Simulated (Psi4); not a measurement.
# InCNF2 (SMILES N#[C][In]([F])[F]): PBE0/def2-TZVP (density fitting, core potential, sweep point 3)

Aim: the vertical singlet–triplet gap of InCNF2 at PBE0/def2-TZVP (density fitting, core potential, sweep point 3), from 2 runs. 

Program for the calculation: Psi4 1.11.

4 further runs of the same task are left out: 4 set aside as unsound or not needed. Runs told in other sessions of the task aren't counted.

## Step 1: The structure to begin with

The species is InCNF2 (5 atoms), meant as a singlet with charge 0. As SMILES, `N#[C][In]([F])[F]`. Geometry: relaxed at PBE0-D4/def2-TZVP.

Bond lengths: N1–C2 1.152 Å, C2–In3 2.072 Å, In3–F4 1.919 Å, In3–F5 1.919 Å. Angles: N1–C2–In3 180.0°, C2–In3–F4 123.5°, C2–In3–F5 123.5°, F4–In3–F5 112.9°.

## Step 2: The energy at PBE0/def2-TZVP (density fitting, core potential, sweep point 3)

Input file cf2inn.inp:

```
memory 1600 mb

molecule {
  N      1.298000    -1.592200     1.589600
  C      0.724900    -0.890300     0.878600
  In    -0.306000     0.372300    -0.400300
  F     -1.872100    -0.154800    -1.375500
  F      0.205100     2.191400    -0.733700
  symmetry c1
}

set globals {
  basis                def2-TZVP
  puream               true
  scf_type             df
  dft_radial_points    99
  dft_spherical_points 590
  d_convergence        0.0001
  e_convergence        0.0001
}

e_tot, wfn = energy('pbe0', return_wfn=True)
```

Command:

```console
$ psi4 cf2inn.inp cf2inn.out -n 1
```

cf2inn.out:

```text
[...]
    !!!  WARNING: ECP capability is in beta. Please check occupations closely.  !!!
[...]
  Running in c1 symmetry.
[...]
  Nuclear repulsion =  224.094838561306574
[...]
  Multiplicity = 1
[...]
  Nalpha       = 26
  Nbeta        = 26
[...]
    Number of basis functions: 174
[...]
   @DF-RKS iter   1:  -482.23875644583188   -1.49552e+00   5.19382e-03 ADIIS/DIIS
[...]
   @DF-RKS iter   7:  -482.53762644623509   -2.01403e-05   9.99096e-06 DIIS
[...]
    Orbital Energies [Eh]
    ---------------------
    Doubly Occupied:
       1A    -24.748272     2A    -24.748026     3A    -14.424810
       4A    -10.289558     5A     -4.796084     6A     -3.200082
       7A     -3.187277     8A     -3.186539     9A     -1.181732
      10A     -1.180032    11A     -0.966247    12A     -0.872066
      13A     -0.866102    14A     -0.865437    15A     -0.859828
      16A     -0.852067    17A     -0.559116    18A     -0.478521
      19A     -0.445643    20A     -0.431119    21A     -0.423750
      22A     -0.418190    23A     -0.414262    24A     -0.397377
      25A     -0.396678    26A     -0.394515
[...]
  @DF-RKS Final Energy:  -482.53762644623509
   => Energetics <=
    Nuclear Repulsion Energy =            224.0948385613065739
    One-Electron Energy =               -1185.3241988134614076
    Two-Electron Energy =                 516.4843627262712289
    DFT Exchange-Correlation Energy =     -37.7926289203515040
    Empirical Dispersion Energy =           0.0000000000000000
    VV10 Nonlocal Energy =                  0.0000000000000000
    Total Energy =                       -482.5376264462350946
[...]
 Multipole Moments:
 ------------------------------------------------------------------------------------
     Multipole            Electronic (a.u.)      Nuclear  (a.u.)        Total (a.u.)
 ------------------------------------------------------------------------------------
 L = 1.  Multiply by 2.5417464519 to convert [e a0] to [Debye]
 Dipole X            :         -6.9255239            6.8408331           -0.0846909
 Dipole Y            :          8.4822393           -8.3790718            0.1031675
 Dipole Z            :         -8.5929879            8.4879809           -0.1050070
 Magnitude           :                                                    0.1698309
[...]
```

Wall time 13 s (1 thread of AMD EPYC 7B13 (Zen 3), shared host); peak memory 1.2 GiB.

## Step 3: The triplet, same level

Input file calc.in:

```
memory 1.6 GB

molecule {
  0 3
  N      1.298000    -1.592200     1.589600
  C      0.724900    -0.890300     0.878600
  In    -0.306000     0.372300    -0.400300
  F     -1.872100    -0.154800    -1.375500
  F      0.205100     2.191400    -0.733700
  units angstrom
  symmetry c1
}

set {
  basis def2-TZVP
  reference uks
  puream true
  scf_type df
  dft_radial_points 99
  dft_spherical_points 590
  d_convergence 0.0001
  e_convergence 0.0001
  maxiter 100
}

e_tot, wfn = energy('pbe0', return_wfn=True)
print_variables()
```

Command:

```console
$ psi4 calc.in calc.out -n 1
```

calc.out:

```text
[...]
    !!!  WARNING: ECP capability is in beta. Please check occupations closely.  !!!
[...]
  Running in c1 symmetry.
[...]
  Nuclear repulsion =  224.094838561306574
[...]
  Multiplicity = 3
[...]
  Nalpha       = 27
  Nbeta        = 25
[...]
    Number of basis functions: 174
[...]
   @DF-UKS iter   1:  -481.84514640796692   -1.10191e+00   6.04972e-03 DIIS/ADIIS
[...]
   @DF-UKS iter  14:  -482.31508824724796   -6.17419e-05   4.49846e-05 DIIS
[...]
   @S^2 Observed:                2.010324343E+00
[...]
    Orbital Energies [Eh]
    ---------------------
    Alpha Occupied:
       1A    -24.798349     2A    -24.782983     3A    -14.454397
       4A    -10.307292     5A     -4.761991     6A     -3.158214
       7A     -3.155602     8A     -3.154560     9A     -1.232241
      10A     -1.218246    11A     -0.993331    12A     -0.844065
      13A     -0.830325    14A     -0.829429    15A     -0.828766
      16A     -0.828059    17A     -0.578835    18A     -0.514752
      19A     -0.502038    20A     -0.480477    21A     -0.462937
      22A     -0.451820    23A     -0.446460    24A     -0.441854
      25A     -0.416917    26A     -0.415545    27A     -0.180960
    Alpha Virtual:
[...]
  @DF-UKS Final Energy:  -482.31508824724796
   => Energetics <=
    Nuclear Repulsion Energy =            224.0948385613065739
    One-Electron Energy =               -1185.0730035208885056
    Two-Electron Energy =                 516.4010041553572137
    DFT Exchange-Correlation Energy =     -37.7379274430232385
    Empirical Dispersion Energy =           0.0000000000000000
    VV10 Nonlocal Energy =                  0.0000000000000000
    Total Energy =                       -482.3150882472479566
  UHF NO Occupations:
  HONO-2 :   25  A 1.9974980
  HONO-1 :   26  A 1.0000000
[...]
 Multipole Moments:
 ------------------------------------------------------------------------------------
     Multipole            Electronic (a.u.)      Nuclear  (a.u.)        Total (a.u.)
 ------------------------------------------------------------------------------------
 L = 1.  Multiply by 2.5417464519 to convert [e a0] to [Debye]
 Dipole X            :         -6.7606935            6.8408331            0.0801395
 Dipole Y            :          8.3160670           -8.3790718           -0.0630048
 Dipole Z            :         -8.4027291            8.4879809            0.0852518
 Magnitude           :                                                    0.1328902
[...]
```

Wall time 35 s (1 thread of AMD EPYC 7B13 (Zen 3), shared host); peak memory 1.3 GiB.

## Step 4: Outcome

Level: PBE0/def2-TZVP (density fitting, core potential, sweep point 3).

| quantity | value |
| --- | --- |
| singlet: total energy | -482.53763 Eh |
| singlet: dipole moment | 0.43 D |
| singlet: HOMO energy | -10.74 eV |
| singlet: LUMO energy | -2.86 eV |
| singlet: HOMO–LUMO gap | 7.87 eV |
| triplet: total energy | -482.31509 Eh |
| triplet: dipole moment | 0.34 D |
| triplet: HOMO energy (highest over α and β) | -4.92 eV |
| triplet: ⟨S²⟩ | 2.010 |
| vertical energy of the triplet above the singlet | 6.056 eV |

**Reading.** At this shape the triplet lies 6.06 eV (140 kcal/mol) above the singlet.
